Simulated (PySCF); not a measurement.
# CH₆B₂O₂: spin-spin couplings at several levels of theory, part 3 of 3

PySCF 2.14.0. Atoms count from 0.

### 10 Spin-spin couplings: B3LYP/def2-TZVP

What the job is given:

```
{"job": {"kind": "j", "xc": "B3LYP", "basis": "def2-TZVP"}, "charge": 0, "multiplicity": 1}
B      1.758159    -0.581538     0.413118
O      0.627073    -0.055459    -0.056352
B     -0.438959     0.532695    -0.644572
O     -1.702454     0.235397    -0.283457
C     -2.041715    -0.691030     0.715918
H      2.300307    -0.056077     1.361654
H      2.203175    -1.581409    -0.108413
H     -0.270360     1.351617    -1.512738
H     -1.193269    -0.925066     1.377978
H     -2.859048    -0.273079     1.321801
H     -2.397138    -1.626688     0.255658
```

With the program's defaults for keys left out, this is: B3LYP/def2-TZVP indirect spin-spin coupling, non-relativistic, gas phase.

What it wrote:

```text
coarse grid: 9152 points
cycle   1  E = -241.9509533928  dE =  4.832e-01  |g| = 8.874e-01  |ddm| = 2.515e+00
cycle   2  E = -241.6642698372  dE =  2.867e-01  |g| = 1.528e+00  |ddm| = 1.334e+00
cycle   3  E = -242.0830440499  dE = -4.188e-01  |g| = 9.353e-02  |ddm| = 9.335e-01
cycle   4  E = -242.0844214801  dE = -1.377e-03  |g| = 5.419e-02  |ddm| = 8.009e-02
cycle   5  E = -242.0848974998  dE = -4.760e-04  |g| = 2.001e-02  |ddm| = 3.317e-02
cycle   6  E = -242.0849646344  dE = -6.713e-05  |g| = 3.689e-03  |ddm| = 1.148e-02
cycle   7  E = -242.0849675679  dE = -2.934e-06  |g| = 5.898e-04  |ddm| = 2.732e-03
final grid: 88272 points
cycle   8  E = -242.0838878687  dE = -7.987e-05  |g| = 4.301e-03  |ddm| = 7.546e-02
cycle   9  E = -242.0838862586  dE =  1.610e-06  |g| = 5.028e-03  |ddm| = 6.138e-03
cycle  10  E = -242.0838918810  dE = -5.622e-06  |g| = 3.784e-04  |ddm| = 2.805e-03
cycle  11  E = -242.0838918906  dE = -9.634e-09  |g| = 3.101e-04  |ddm| = 4.057e-04
cycle  12  E = -242.0838919072  dE = -1.662e-08  |g| = 5.141e-05  |ddm| = 1.883e-04
cycle  13  E = -242.0838919078  dE = -5.580e-10  |g| = 1.405e-05  |ddm| = 4.563e-05
converged SCF energy = -242.0838919078

Indirect spin-spin couplings (Hz)
  i      j    bonds     total        FC       PSO       DSO        SD
  0 B    1 O    1    -26.749   -32.326     5.916    -0.092    -0.247
  0 B    2 B    2      7.863     7.964     0.132    -0.333     0.100
  0 B    3 O    3      0.239     0.139     0.008     0.072     0.020
  0 B    5 H    1    151.389   151.435    -1.054     0.641     0.366
  0 B    6 H    1    151.321   151.367    -1.054     0.642     0.366
  0 B    7 H    3      0.832     0.926     0.440    -0.553     0.019
  0 B    8 H    5      0.232     0.137    -0.108     0.142     0.061
  1 O    2 B    1    -31.221   -34.668     3.846    -0.159    -0.240
  1 O    4 C    3     -3.409    -3.582     0.179    -0.005         -
  1 O    5 H    2     -7.232    -8.162     0.802     0.128         -
  1 O    6 H    2     -6.743    -7.672     0.799     0.129         -
  1 O    7 H    2    -16.359   -16.820     0.358     0.102         -
  1 O    9 H    4      0.246     0.153    -0.073     0.165         -
  2 B    3 O    1     -6.755   -11.126     4.760    -0.145    -0.245
  2 B    4 C    2     -2.623    -2.452    -0.042    -0.119    -0.010
  2 B    5 H    3      0.774     0.841     0.404    -0.489     0.018
  2 B    6 H    3      0.558     0.622     0.390    -0.471     0.018
  2 B    7 H    1    185.173   184.754    -1.123     1.224     0.318
  2 B    8 H    3      4.277     4.514    -0.148    -0.052    -0.036
  2 B    9 H    3      4.826     4.938     0.590    -0.712     0.010
  2 B   10 H    3      1.014     1.161     0.373    -0.513    -0.006
  3 O    4 C    1     22.647    23.768    -1.016    -0.105         -
  3 O    7 H    2    -30.079   -30.528     0.360     0.089         -
  3 O    8 H    2     -1.015    -0.404    -0.773     0.163         -
  3 O    9 H    2     -9.200    -8.610    -0.710     0.121         -
  3 O   10 H    2     -5.325    -4.697    -0.763     0.135         -
  4 C    7 H    3      5.398     5.554     0.375    -0.530         -
  4 C    8 H    1    136.736   135.449     0.510     0.777         -
  4 C    9 H    1    144.323   143.089     0.536     0.698         -
  4 C   10 H    1    141.416   140.150     0.555     0.712         -
  5 H    6 H    2     20.759    21.319     1.387    -1.948         -
  5 H    7 H    4     -1.124    -0.911     0.816    -1.029         -
  6 H    7 H    4     -1.139    -0.931     0.802    -1.011         -
  7 H    8 H    4     -0.877    -0.468     1.264    -1.673         -
  7 H    9 H    4     -1.020    -0.708     1.328    -1.640         -
  7 H   10 H    4     -1.279    -0.962     1.267    -1.584         -
  8 H    9 H    2    -10.233    -9.864     2.038    -2.407         -
  8 H   10 H    2    -10.264    -9.918     1.995    -2.341         -
  9 H   10 H    2    -11.473   -11.091     2.147    -2.529         -
```

It took 22 s on 1 thread of Arm Neoverse V1, shared host; peak memory 0.79 GiB.

The basis is not made for couplings: without tight functions at the nuclei these values are rough.

Key values: J(B2,H7) 185.2 Hz, J(B0,H5) 151.4 Hz, J(C4,H8) 140.8 Hz (means over like pairs).

### 11 J couplings: B3LYP/cc-pVTZ

The job, as its differences from that of step 10:

```diff
@@ -1,2 +1,2 @@
-{"job": {"kind": "j", "xc": "B3LYP", "basis": "def2-TZVP"}, "charge": 0, "multiplicity": 1}
+{"job": {"kind": "j", "xc": "B3LYP", "basis": "cc-pVTZ"}, "charge": 0, "multiplicity": 1}
 B      1.758159    -0.581538     0.413118
```

With the program's defaults for keys left out, this is: B3LYP/cc-pVTZ indirect spin-spin coupling, non-relativistic, gas phase.

What it wrote:

```text
coarse grid: 9152 points
cycle   1  E = -241.9505474799  dE =  4.807e-01  |g| = 8.879e-01  |ddm| = 6.962e+00
cycle   2  E = -241.6691877954  dE =  2.814e-01  |g| = 1.523e+00  |ddm| = 2.733e+00
cycle   3  E = -242.0816243974  dE = -4.124e-01  |g| = 9.493e-02  |ddm| = 1.758e+00
cycle   4  E = -242.0830359815  dE = -1.412e-03  |g| = 5.454e-02  |ddm| = 1.795e-01
cycle   5  E = -242.0835099337  dE = -4.740e-04  |g| = 1.999e-02  |ddm| = 7.783e-02
cycle   6  E = -242.0835761996  dE = -6.627e-05  |g| = 3.705e-03  |ddm| = 2.519e-02
cycle   7  E = -242.0835791250  dE = -2.925e-06  |g| = 6.222e-04  |ddm| = 6.253e-03
final grid: 88272 points
cycle   8  E = -242.0777649982  dE = -9.024e-05  |g| = 4.273e-03  |ddm| = 7.722e-02
cycle   9  E = -242.0777634572  dE =  1.541e-06  |g| = 4.948e-03  |ddm| = 1.509e-02
cycle  10  E = -242.0777690017  dE = -5.544e-06  |g| = 3.002e-04  |ddm| = 8.149e-03
cycle  11  E = -242.0777690045  dE = -2.797e-09  |g| = 2.894e-04  |ddm| = 6.759e-04
cycle  12  E = -242.0777690182  dE = -1.379e-08  |g| = 5.710e-05  |ddm| = 3.519e-04
cycle  13  E = -242.0777690189  dE = -6.619e-10  |g| = 5.702e-06  |ddm| = 9.336e-05
converged SCF energy = -242.0777690189

Indirect spin-spin couplings (Hz)
  i      j    bonds     total        FC       PSO       DSO        SD
  0 B    1 O    1    -27.584   -33.286     6.058    -0.093    -0.264
  0 B    2 B    2      4.117     4.187     0.163    -0.332     0.099
  0 B    3 O    3      0.239     0.140     0.006     0.072     0.020
  0 B    5 H    1    147.711   147.482    -0.982     0.620     0.591
  0 B    6 H    1    147.578   147.349    -0.983     0.620     0.591
  0 B    7 H    3      0.519     0.582     0.467    -0.553     0.024
  0 B    8 H    5      0.193     0.107    -0.120     0.144     0.062
  1 O    2 B    1    -30.517   -34.072     3.970    -0.159    -0.255
  1 O    4 C    3     -2.874    -3.038     0.170    -0.005         -
  1 O    5 H    2     -5.379    -6.307     0.798     0.130         -
  1 O    6 H    2     -4.951    -5.878     0.797     0.131         -
  1 O    7 H    2    -13.296   -13.767     0.367     0.103         -
  1 O    9 H    4      0.247     0.164    -0.083     0.166         -
  2 B    3 O    1     -8.181   -12.718     4.951    -0.145    -0.269
  2 B    4 C    2     -2.459    -2.284    -0.048    -0.118    -0.008
  2 B    5 H    3      0.569     0.604     0.433    -0.489     0.022
  2 B    6 H    3      0.332     0.364     0.417    -0.472     0.022
  2 B    7 H    1    179.475   178.823    -1.061     1.196     0.517
  2 B    8 H    3      4.027     4.272    -0.159    -0.051    -0.035
  2 B    9 H    3      4.484     4.555     0.635    -0.713     0.007
  2 B   10 H    3      0.670     0.785     0.401    -0.514    -0.002
  3 O    4 C    1     22.309    23.439    -1.024    -0.106         -
  3 O    7 H    2    -26.998   -27.457     0.368     0.091         -
  3 O    8 H    2     -0.531     0.077    -0.772     0.164         -
  3 O    9 H    2     -7.772    -7.190    -0.705     0.123         -
  3 O   10 H    2     -4.276    -3.657    -0.756     0.136         -
  4 C    7 H    3      5.241     5.374     0.399    -0.531         -
  4 C    8 H    1    128.075   126.821     0.499     0.755         -
  4 C    9 H    1    135.062   133.860     0.527     0.675         -
  4 C   10 H    1    131.973   130.743     0.541     0.689         -
  5 H    6 H    2     20.281    20.752     1.501    -1.972         -
  5 H    7 H    4     -1.080    -0.912     0.865    -1.033         -
  6 H    7 H    4     -1.099    -0.933     0.850    -1.015         -
  7 H    8 H    4     -0.795    -0.449     1.334    -1.679         -
  7 H    9 H    4     -0.958    -0.714     1.403    -1.647         -
  7 H   10 H    4     -1.240    -0.986     1.337    -1.590         -
  8 H    9 H    2     -9.597    -9.393     2.248    -2.453         -
  8 H   10 H    2     -9.509    -9.321     2.199    -2.386         -
  9 H   10 H    2    -10.870   -10.649     2.353    -2.575         -
```

It took 31 s on 1 thread of Arm Neoverse V1, shared host; peak memory 0.87 GiB.

This basis has no tight s functions, so the Fermi-contact terms are rough.

In short: J(B2,H7) 179.5 Hz, J(B0,H5) 147.6 Hz, J(C4,H8) 131.7 Hz (means over like pairs).

### 12 Comparing the runs: spin-spin couplings

Couplings (Hz), each a mean over the pairs like the one named, with basis size and wall time:

```
            run  B2–H7  B0–H5  C4–H8  O3–H7  O1–B2  B0–O1  O3–C4  functions   time
      LDA/pcJ-1  153.0  122.1  112.3  -28.3  -20.3  -15.2   23.9        195   16 s
      PBE/pcJ-1  181.9  146.5  135.5  -30.5  -23.9  -19.8   23.4        195   20 s
      KT2/pcJ-1  198.1  155.3  143.2  -35.8  -14.0  -10.0   26.4        195   20 s
     PBE0/pcJ-1  183.0  148.3  140.4  -29.1  -27.9  -23.7   18.6        195   26 s
    B97-2/pcJ-1  184.0  151.9  134.8  -28.4  -30.8  -27.4   17.2        195   25 s
CAM-B3LYP/pcJ-1  189.2  154.1  146.2  -30.9  -29.7  -25.4   16.9        195   35 s
BHandHLYP/pcJ-1  198.8  164.0  160.2  -30.4  -34.2  -30.2   12.4        195   31 s
    B3LYP/pcJ-0  174.4  140.6  125.5  -27.4  -17.0  -13.8   23.0         83  6.1 s
B3LYP/def2-TZVP  185.2  151.4  140.8  -30.1  -31.2  -26.7   22.6        191   22 s
  B3LYP/cc-pVTZ  179.5  147.6  131.7  -27.0  -30.5  -27.6   22.3        234   31 s
```

### 13 Results

What follows sums up all 3 parts.

| quantity | value |
| --- | --- |
| largest coupling of the table (LDA/pcJ-1) | 1J(B,H) B2–H7, 153.0 Hz |
| range of J(B2,H7), mean over like pairs | 153.0 to 198.8 Hz |

What this shows: Single values in the summary come from the first sound run of each kind (LDA/pcJ-1), which need not be the best level. Of the pairs tabulated at LDA/pcJ-1, B2–H7 couples most strongly (153.0 Hz; Fermi contact 152.6 Hz). Couplings across rotatable bonds belong to this one conformer; where others are populated, the observed values are averages. The coupling B2–H7, as a mean over pairs of its kind, runs from 153.0 Hz (LDA/pcJ-1) to 198.8 Hz (BHandHLYP/pcJ-1). Couplings from bases without tight functions are rough.
